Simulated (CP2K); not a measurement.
**CH3Cl3Si (methyltrichlorosilane), step by step**

We compute a series of 8 runs (PBE0/6-31G*, UPBE0/6-31G*) of CH3Cl3Si. The setting varied is the cutoff. 

Program for the calculation: CP2K 2026.2.

6 further runs of the same task are left out: 3 that didn't finish, 3 set aside as unsound or not needed.

**1. The molecule**

The species is CH3Cl3Si (8 atoms), meant as a singlet with charge 0. As SMILES, `C[Si](Cl)(Cl)Cl`. Geometry: relaxed at PBE0-D4/def2-TZVP.

Bond lengths: C1–Si2 1.841 Å, Si2–Cl3 2.039 Å, Si2–Cl4 2.039 Å, Si2–Cl5 2.039 Å, C1–H6 1.092 Å, C1–H7 1.092 Å, C1–H8 1.092 Å. Some angles: C1–Si2–Cl3 110.7°, C1–Si2–Cl4 110.7°, C1–Si2–Cl5 110.6°, Cl3–Si2–Cl4 108.3°, Cl3–Si2–Cl5 108.3°, Cl4–Si2–Cl5 108.3°, Si2–C1–H6 110.0°, Si2–C1–H7 110.0°, Si2–C1–H8 110.0°, H6–C1–H7 109.0°.

**2. Energy and forces at PBE0/6-31G(d) (spherical functions) (run 1)**

run.inp

```
&FORCE_EVAL
   METHOD QUICKSTEP
   &DFT
      BASIS_SET_FILE_NAME ./6_31gs.basis
      POTENTIAL_FILE_NAME POTENTIAL
      # Quickstep
      &QS
         METHOD GAPW
         EPS_DEFAULT 1.0E-10
      &END QS
      # plane-wave cutoff in Ry
      &MGRID
         CUTOFF 200
         REL_CUTOFF 50
         NGRIDS 4
      &END MGRID
      &POISSON
         PERIODIC NONE
         POISSON_SOLVER WAVELET
      &END POISSON
      &SCF
         SCF_GUESS ATOMIC
         EPS_SCF 1.0E-06
         MAX_SCF 80
         ADDED_MOS 10
         &DIAGONALIZATION
            ALGORITHM STANDARD
         &END DIAGONALIZATION
         &MIXING
            METHOD DIRECT_P_MIXING
            ALPHA 0.4
         &END MIXING
      &END SCF
      &XC
         &XC_FUNCTIONAL
            &PBE
               SCALE_X 0.75
               SCALE_C 1.0
            &END PBE
         &END XC_FUNCTIONAL
         &HF
            FRACTION 0.25
            &SCREENING
               EPS_SCHWARZ 1.0E-09
            &END SCREENING
            &MEMORY
               MAX_MEMORY 1750
            &END MEMORY
         &END HF
      &END XC
      &PRINT
         &MOMENTS
            PERIODIC F
            REFERENCE COM
            MAX_MOMENT 1
         &END MOMENTS
         &MO ON
            ENERGIES T
            OCCUPATION_NUMBERS T
            NDIGITS 6
            &EACH
               QS_SCF 0
            &END EACH
            ADD_LAST NUMERIC
         &END MO
         &HIRSHFELD OFF
         &END HIRSHFELD
      &END PRINT
   &END DFT
   # atoms, cell and kinds
   &SUBSYS
      # vacuum box
      &CELL
         ABC 11.1 11.1 11.1
         PERIODIC NONE
      &END CELL
      &COORD
         C     -0.728900    -0.279600     0.686100
         Si     0.568900     0.197900    -0.528700
         Cl     2.360400    -0.640000    -0.033600
         Cl     0.065900    -0.429500    -2.402200
         Cl     0.801200     2.223000    -0.573800
         H     -0.844500    -1.365200     0.700800
         H     -0.448300     0.061100     1.684800
         H     -1.682600     0.175200     0.410800
      &END COORD
      &TOPOLOGY
         &CENTER_COORDINATES
         &END CENTER_COORDINATES
      &END TOPOLOGY
      &KIND C
         BASIS_SET 6-31Gs
         POTENTIAL ALL
      &END KIND
      &KIND Si
         BASIS_SET 6-31Gs
         POTENTIAL ALL
      &END KIND
      &KIND Cl
         BASIS_SET 6-31Gs
         POTENTIAL ALL
      &END KIND
      &KIND H
         BASIS_SET 6-31Gs
         POTENTIAL ALL
      &END KIND
   &END SUBSYS
   # extra output
   &PRINT
      &FORCES ON
      &END FORCES
   &END PRINT
&END FORCE_EVAL

&GLOBAL
   PROJECT run
   RUN_TYPE ENERGY_FORCE
   PRINT_LEVEL MEDIUM
&END GLOBAL
```

The run is started by

```console
$ OMP_NUM_THREADS=2 cp2k.psmp -i run.inp > run.out 2>&1
```

The program printed (excerpt; [...] marks lines left out):

```text
CP2K| version string:                                       CP2K version 2026.2
[...]
 GLOBAL| Method name                                                        CP2K
[...]
 GLOBAL| Run type                                                   ENERGY_FORCE
[...]
 DFT| Spin restricted Kohn-Sham (RKS) calculation                            RKS
 DFT| Multiplicity                                                             1
[...]
 DFT| Charge                                                                   0
[...]
 FUNCTIONAL| PBE:
 QS| Method:                                                                GAPW
[...]
 QS| Density cutoff [a.u.]:                                                100.0
[...]
 QS| Relative density cutoff [a.u.]:                                        25.0
[...]
                             - Atoms:                                          8
[...]
                             - Spherical basis functions:                     92
[...]
 Number of electrons:                                                         74
[...]
     1 P_Mix/Diag. 0.40E+00    5.1     0.46066272     -1710.1772276658 -1.71E+03
[...]
    11 DIIS/Diag.  0.71E-06    0.6     0.00000018     -1709.4746564462 -8.32E-11
  *** SCF run converged in    11 steps ***
[...]
  Overlap energy of the core charge distribution:               0.00000255071914
  Self energy of the core charge distribution:               -755.53185493051456
  Core Hamiltonian energy:                                   -964.29305782667018
  Hartree energy:                                             186.11283483142842
  Exchange-correlation energy:                                -14.93357213466973
  Hartree-Fock Exchange energy:                               -27.35670326649257
[...]
  Dipole moment [Debye]
    X= -0.1689443E+01 Y= -0.6217336E+00 Z=  0.1580892E+01  Total=      2.3958274
 ENERGY| Total FORCE_EVAL ( QS ) energy [hartree]          -1709.474656446147492
[...]
```

Wall time 32 s (2 threads of Intel Xeon Platinum 8488C (Sapphire Rapids), shared host); peak memory 0.69 GiB.

(Part 1 of 4 ends here.)
